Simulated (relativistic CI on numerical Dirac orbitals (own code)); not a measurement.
**Tc³³⁺: one ion under different settings**

Aim: see what numerical and physical settings do to the SCF, the total energy and the lowest levels of Tc³³⁺.

Program: relativistic CI on numerical Dirac orbitals (own code) version 3. Level of theory: Dirac-Coulomb-Breit CI, KLI orbitals optimised for each configuration, model QED (radiative potential, 1s self-energy scaled to tabulated hydrogen-like ionisation energies), numerical settings as typed. These are calculated values, not measurements, unless marked.

## 1. What is computed

```
ion            : Tc³³⁺ (Tc XXXIV)
nuclear charge : 43
electrons      : 10
isotope        : A = 97
```

## 2. Usual settings

Settings, as recorded:

```ini
atom Tc  Z=43  charge=33  electrons=10
nucleus A=97  rms_radius_fm=4.4112
hamiltonian dirac-coulomb  breit=on  qed=on  c_scale=1
orbitals kli  potential=per-configuration
slater_scale 1
correlation none
mixing on
grid step=0.0125 r_max=3.6
scf mixing=0.4 start=green max_iterations=150 tolerance=2e-08 node_fill=0.05
configurations
  [He] 2s2 2p6
  [He] 2s2 2p5 3s
  [He] 2s2 2p5 3p
end
```

Started as:

```sh
> python run_levels.py task.json out
```

One command runs all members of the session, one after another, from task.json.

Main fields of the result record, rounded:

```text
status: converged
levels [i, E_cm, J2, conf, term, w_term, w_jj]:
  - [0, 0, 0, "2p6", "1S", 1, 1]
  - [1, 20244432, 4, "2p5 3s", "3P*", 1, 1]
  - [2, 20278438, 2, "2p5 3s", "1P*", 0.6429, 0.9994]
  - [3, 20785865, 2, "2p5 3p", "3P", 0.4528, 0.9762]
  - [4, 20803765, 4, "2p5 3p", "3D", 0.5179, 0.9996]
  - [5, 21034105, 6, "2p5 3p", "3D", 1, 1]
  - [6, 21038700, 2, "2p5 3p", "1P", 0.5796, 0.9752]
  - [7, 21082599, 4, "2p5 3p", "3P", 0.6701, 0.9999]
  - [8, 21225715, 0, "2p5 3s", "3P*", 1, 1]
  - [9, 21242107, 2, "2p5 3s", "3P*", 0.6429, 0.9994]
  - [10, 21278807, 0, "2p5 3p", "3P", 0.5873, 0.9351]
  - [11, 21769679, 2, "2p5 3p", "3D", 0.7263, 0.9989]
  - [12, 21983413, 0, "2p5 3p", "1S", 0.5873, 0.9351]
  - [13, 22026787, 2, "2p5 3p", "3P", 0.5308, 0.9978]
  - "... 1 more rows left out ..."
total_energy [Ha]: -3405.7475819
n_levels_all: 15
overlap: 2.29862e-12
scf_iterations: [8, 8, 9]
orbital_energies [Ha]: {"1s": -838.59, "2s": -177.678, "2p1/2": -170.088, "2p3/2": -165.555}
configurations [conf, odd, states, E_av_Ha, breit_Ha, qed_Ha]:
  - ["2p6", 0, 1, -3409.699739, 2.232, 1.721]
  - ["2p5 3s", 1, 12, -3315.790769, 2.088, 1.744]
  - ["2p5 3p", 0, 36, -3312.490895, 2.096, 1.72]
scf_steps of the first configuration [iteration, E_Ha, residual, outer_eigenvalue_Ha]:
  - [1, -3394.513576, 3.37, -212.7]
  - [2, -3404.496653, 1.98, -192.4]
  - [3, -3409.68879, 0.0593, -165.3]
  - [4, -3409.699031, 0.0203, -165.8]
  - [5, -3409.699739, 0.000241, -165.6]
  - [6, -3409.699739, 2.48e-05, -165.6]
  - [7, -3409.699739, 4.57e-07, -165.6]
  - [8, -3409.699739, 1.42e-08, -165.6]
```

It took 0.15 s on 1 thread, shared host.

## 3. Grid step 0.008

Changes to the settings of step 2:

```diff
@@ -7,3 +7,3 @@
 mixing on
-grid step=0.0125 r_max=3.6
+grid step=0.008 r_max=3.6
 scf mixing=0.4 start=green max_iterations=150 tolerance=2e-08 node_fill=0.05
```

Result record:

```text
status: converged
levels [i, E_cm, J2, conf, term, w_term]:
  - [0, 0, 0, "2p6", "1S", 1]
  - [1, 20244433, 4, "2p5 3s", "3P*", 1]
  - [2, 20278438, 2, "2p5 3s", "1P*", 0.6429]
  - [3, 20785866, 2, "2p5 3p", "3P", 0.4528]
  - [4, 20803765, 4, "2p5 3p", "3D", 0.5179]
  - [5, 21034105, 6, "2p5 3p", "3D", 1]
  - [6, 21038700, 2, "2p5 3p", "1P", 0.5796]
  - [7, 21082599, 4, "2p5 3p", "3P", 0.6701]
  - "... 7 more rows left out ..."
total_energy [Ha]: -3405.7476313
n_levels_all: 15
overlap: 6.57635e-13
scf_iterations: [9, 8, 8]
orbital_energies [Ha]: {"1s": -838.59, "2s": -177.678, "2p1/2": -170.088, "2p3/2": -165.555}
configurations [conf, odd, states, E_av_Ha, breit_Ha, qed_Ha]:
  - ["2p6", 0, 1, -3409.699788, 2.232, 1.721]
  - ["2p5 3s", 1, 12, -3315.790816, 2.088, 1.744]
  - ["2p5 3p", 0, 36, -3312.490943, 2.096, 1.72]
scf_steps of the first configuration [iteration, E_Ha, residual, outer_eigenvalue_Ha]:
  - [1, -3394.513625, 3.37, -212.7]
  - [2, -3404.496703, 1.98, -192.4]
  - [3, -3409.688815, 0.0594, -165.3]
  - [4, -3409.69951, 0.0172, -165.8]
  - [5, -3409.699789, 0.000123, -165.6]
  - [6, -3409.699789, 5.65e-05, -165.6]
  - [7, -3409.699788, 8.41e-07, -165.6]
  - [8, -3409.699788, 6.25e-08, -165.6]
  - [9, -3409.699788, 1.96e-09, -165.6]
```

Wall time 0.19 s (1 thread, shared host).

## 4. Start potential bare, grid step 0.03

Changes to the settings of step 3:

```diff
@@ -7,4 +7,4 @@
 mixing on
-grid step=0.008 r_max=3.6
-scf mixing=0.4 start=green max_iterations=150 tolerance=2e-08 node_fill=0.05
+grid step=0.03 r_max=3.6
+scf mixing=0.4 start=bare max_iterations=150 tolerance=2e-08 node_fill=0.05
 configurations
```

Result record:

```text
status: converged
levels [i, E_cm, J2, conf, term, w_term]:
  - [0, 0, 0, "2p6", "1S", 1]
  - [1, 20244431, 4, "2p5 3s", "3P*", 1]
  - [2, 20278437, 2, "2p5 3s", "1P*", 0.6429]
  - [3, 20785864, 2, "2p5 3p", "3P", 0.4528]
  - [4, 20803763, 4, "2p5 3p", "3D", 0.5179]
  - [5, 21034103, 6, "2p5 3p", "3D", 1]
  - [6, 21038699, 2, "2p5 3p", "1P", 0.5796]
  - [7, 21082598, 4, "2p5 3p", "3P", 0.6701]
  - "... 7 more rows left out ..."
total_energy [Ha]: -3405.7473913
n_levels_all: 15
overlap: 9.7967e-10
scf_iterations: [8, 8, 8]
orbital_energies [Ha]: {"1s": -838.59, "2s": -177.678, "2p1/2": -170.088, "2p3/2": -165.555}
configurations [conf, odd, states, E_av_Ha, breit_Ha, qed_Ha]:
  - ["2p6", 0, 1, -3409.699551, 2.232, 1.721]
  - ["2p5 3s", 1, 12, -3315.790585, 2.088, 1.744]
  - ["2p5 3p", 0, 36, -3312.490712, 2.096, 1.72]
scf_steps of the first configuration [iteration, E_Ha, residual, outer_eigenvalue_Ha]:
  - [1, -3393.002061, 4.46, -232.6]
  - [2, -3403.927286, 2.71, -204.2]
  - [3, -3409.666185, 0.112, -164.7]
  - [4, -3409.697671, 0.0306, -165.9]
  - [5, -3409.699551, 0.000131, -165.6]
  - [6, -3409.699551, 2.49e-05, -165.6]
  - [7, -3409.699551, 6.76e-07, -165.6]
  - [8, -3409.699551, 1.51e-08, -165.6]
```

Run time: 0.061 s. Hardware: 1 thread, shared host.

## 5. Nuclear radius 5.7345, speed-of-light factor 2, Breit term off

Settings, as recorded:

```ini
atom Tc  Z=43  charge=33  electrons=10
nucleus A=97  rms_radius_fm=5.7345
hamiltonian dirac-coulomb  breit=off  qed=on  c_scale=2
orbitals kli  potential=per-configuration
slater_scale 1
correlation none
mixing on
grid step=0.0125 r_max=3.6
scf mixing=0.4 start=green max_iterations=150 tolerance=2e-08 node_fill=0.05
configurations
  [He] 2s2 2p6
  [He] 2s2 2p5 3s
  [He] 2s2 2p5 3p
end
```

Result record:

```text
status: converged
levels [i, E_cm, J2, conf, term, w_term]:
  - [0, 0, 0, "2p6", "1S", 1]
  - [1, 20491778, 4, "2p5 3s", "3P*", 1]
  - [2, 20522829, 2, "2p5 3s", "1P*", 0.5643]
  - [3, 20730526, 0, "2p5 3s", "3P*", 1]
  - [4, 20749867, 2, "2p5 3s", "3P*", 0.5643]
  - [5, 20982779, 2, "2p5 3p", "3S", 0.725]
  - [6, 21021323, 4, "2p5 3p", "3D", 0.5713]
  - [7, 21062687, 6, "2p5 3p", "3D", 1]
  - "... 7 more rows left out ..."
total_energy [Ha]: -3352.7239276
n_levels_all: 15
overlap: 2.41412e-12
scf_iterations: [9, 8, 8]
orbital_energies [Ha]: {"1s": -823.101, "2s": -173.588, "2p1/2": -166.373, "2p3/2": -165.289}
configurations [conf, odd, states, E_av_Ha, breit_Ha, qed_Ha]:
  - ["2p6", 0, 1, -3354.056511, 0, 1.333]
  - ["2p5 3s", 1, 12, -3260.284441, 0, 1.348]
  - ["2p5 3p", 0, 36, -3257.695226, 0, 1.331]
scf_steps of the first configuration [iteration, E_Ha, residual, outer_eigenvalue_Ha]:
  - [1, -3339.681932, 3.27, -211.6]
  - [2, -3349.119902, 1.93, -191.7]
  - [3, -3354.046318, 0.0561, -165.1]
  - [4, -3354.056178, 0.0177, -165.5]
  - [5, -3354.056513, 0.000193, -165.3]
  - [6, -3354.056512, 4.28e-05, -165.3]
  - [7, -3354.056511, 8.05e-07, -165.3]
  - [8, -3354.056511, 1.03e-07, -165.3]
  - [9, -3354.056511, 9.1e-10, -165.3]
```

Wall time 0.089 s (1 thread, shared host).

A changed speed of light describes a fictitious ion. The QED potentials keep the true α.

## 6. Nuclear radius 3.9701

Changes to the settings of step 5:

```diff
@@ -1,4 +1,4 @@
 atom Tc  Z=43  charge=33  electrons=10
-nucleus A=97  rms_radius_fm=5.7345
-hamiltonian dirac-coulomb  breit=off  qed=on  c_scale=2
+nucleus A=97  rms_radius_fm=3.9701
+hamiltonian dirac-coulomb  breit=on  qed=on  c_scale=1
 orbitals kli  potential=per-configuration
```

Result record:

```text
status: converged
levels [i, E_cm, J2, conf, term, w_term]:
  - [0, 0, 0, "2p6", "1S", 1]
  - [1, 20244393, 4, "2p5 3s", "3P*", 1]
  - [2, 20278399, 2, "2p5 3s", "1P*", 0.6429]
  - [3, 20785859, 2, "2p5 3p", "3P", 0.4528]
  - [4, 20803759, 4, "2p5 3p", "3D", 0.5179]
  - [5, 21034099, 6, "2p5 3p", "3D", 1]
  - [6, 21038695, 2, "2p5 3p", "1P", 0.5796]
  - [7, 21082594, 4, "2p5 3p", "3P", 0.6701]
  - "... 7 more rows left out ..."
total_energy [Ha]: -3405.7588884
n_levels_all: 15
overlap: 2.29615e-12
scf_iterations: [8, 8, 9]
orbital_energies [Ha]: {"1s": -838.595, "2s": -177.678, "2p1/2": -170.088, "2p3/2": -165.555}
configurations [conf, odd, states, E_av_Ha, breit_Ha, qed_Ha]:
  - ["2p6", 0, 1, -3409.71117, 2.232, 1.721]
  - ["2p5 3s", 1, 12, -3315.802377, 2.088, 1.744]
  - ["2p5 3p", 0, 36, -3312.502349, 2.096, 1.72]
scf_steps of the first configuration [iteration, E_Ha, residual, outer_eigenvalue_Ha]:
  - [1, -3394.524971, 3.37, -212.7]
  - [2, -3404.508072, 1.98, -192.4]
  - [3, -3409.700221, 0.0593, -165.3]
  - [4, -3409.710462, 0.0203, -165.8]
  - [5, -3409.71117, 0.000241, -165.6]
  - [6, -3409.71117, 2.48e-05, -165.6]
  - [7, -3409.71117, 4.57e-07, -165.6]
  - [8, -3409.71117, 1.42e-08, -165.6]
```

Run time: 0.094 s. Hardware: 1 thread, shared host.

The changed nuclear radius is not that of the isotope named.

## 7. Node fill 5

Settings, as recorded:

```ini
atom Tc  Z=43  charge=33  electrons=10
nucleus A=97  rms_radius_fm=4.4112
hamiltonian dirac-coulomb  breit=on  qed=on  c_scale=1
orbitals kli  potential=per-configuration
slater_scale 1
correlation none
mixing on
grid step=0.0125 r_max=3.6
scf mixing=0.4 start=green max_iterations=97 tolerance=2e-08 node_fill=5
configurations
  [He] 2s2 2p6
  [He] 2s2 2p5 3s
  [He] 2s2 2p5 3p
end
```

Result record:

```text
status: converged
levels [i, E_cm, J2, conf, term, w_term]:
  - [0, 0, 0, "2p6", "1S", 0.9999]
  - [1, 20249042, 4, "2p5 3s", "3P*", 1]
  - [2, 20282321, 2, "2p5 3s", "1P*", 0.6434]
  - [3, 20790054, 2, "2p5 3p", "3P", 0.454]
  - [4, 20807525, 4, "2p5 3p", "3D", 0.5176]
  - [5, 21038779, 6, "2p5 3p", "3D", 1]
  - [6, 21043204, 2, "2p5 3p", "1P", 0.5793]
  - [7, 21086386, 4, "2p5 3p", "3P", 0.67]
  - "... 7 more rows left out ..."
total_energy [Ha]: -3405.7372684
n_levels_all: 15
overlap: 2.71665e-12
scf_iterations: [9, 8, 8]
orbital_energies [Ha]: {"1s": -834.366, "2s": -176.421, "2p1/2": -168.513, "2p3/2": -164.056}
configurations [conf, odd, states, E_av_Ha, breit_Ha, qed_Ha]:
  - ["2p6", 0, 1, -3409.658494, 2.213, 1.717]
  - ["2p5 3s", 1, 12, -3315.731485, 2.068, 1.738]
  - ["2p5 3p", 0, 36, -3312.435398, 2.077, 1.716]
scf_steps of the first configuration [iteration, E_Ha, residual, outer_eigenvalue_Ha]:
  - [1, -3394.513576, 3.49, -212.7]
  - [2, -3404.874907, 2.05, -191.7]
  - [3, -3409.595657, 0.0692, -163.8]
  - [4, -3409.664387, 0.0175, -164.3]
  - [5, -3409.658674, 0.000342, -164.1]
  - [6, -3409.658602, 0.000222, -164.1]
  - [7, -3409.658494, 3.64e-07, -164.1]
  - [8, -3409.658494, 3.35e-07, -164.1]
  - [9, -3409.658494, 2.71e-09, -164.1]
```

Run time: 0.1 s. Hardware: 1 thread, shared host.

This setting is unsound; the numbers are not properties of the ion.

## 8. The runs side by side

| setting | total energy less usual (Ha) | largest shift of a level among the lowest eight of both runs, same label and place (cm⁻¹) | SCF iterations | time | lowest level | kind of change |
| --- | --- | --- | --- | --- | --- | --- |
| usual | 0 | 0 | 25 | 0.15 s | 2p6 1S0 | - |
| grid step 0.008 | -4.94e-05 | 0.337 | 25 | 0.19 s | 2p6 1S0 | numerical |
| start potential bare, grid step 0.03 | 0.000191 | 1.31 | 24 | 0.061 s | 2p6 1S0 | numerical |
| nuclear radius 5.7345, speed-of-light factor 2, Breit term off | 53 | 247000 | 25 | 0.089 s | 2p6 1S0 | unphysical constant |
| nuclear radius 3.9701 | -0.0113 | 39.0 | 25 | 0.094 s | 2p6 1S0 | unphysical constant |
| node fill 5 | 0.0103 | 4670 | 25 | 0.1 s | 2p6 1S0 | unsound |

## 9. Results

```
                    quantity          value
lowest level, usual settings        2p6 1S0
                total energy  -3405.7476 Ha
            first excitation     2509.99 eV
```

Among the runs whose levels can be followed, they move most under «nuclear radius 5.7345, speed-of-light factor 2, Breit term off» (unphysical constant), by up to 247000 cm⁻¹. Only the listed configurations are in the model.
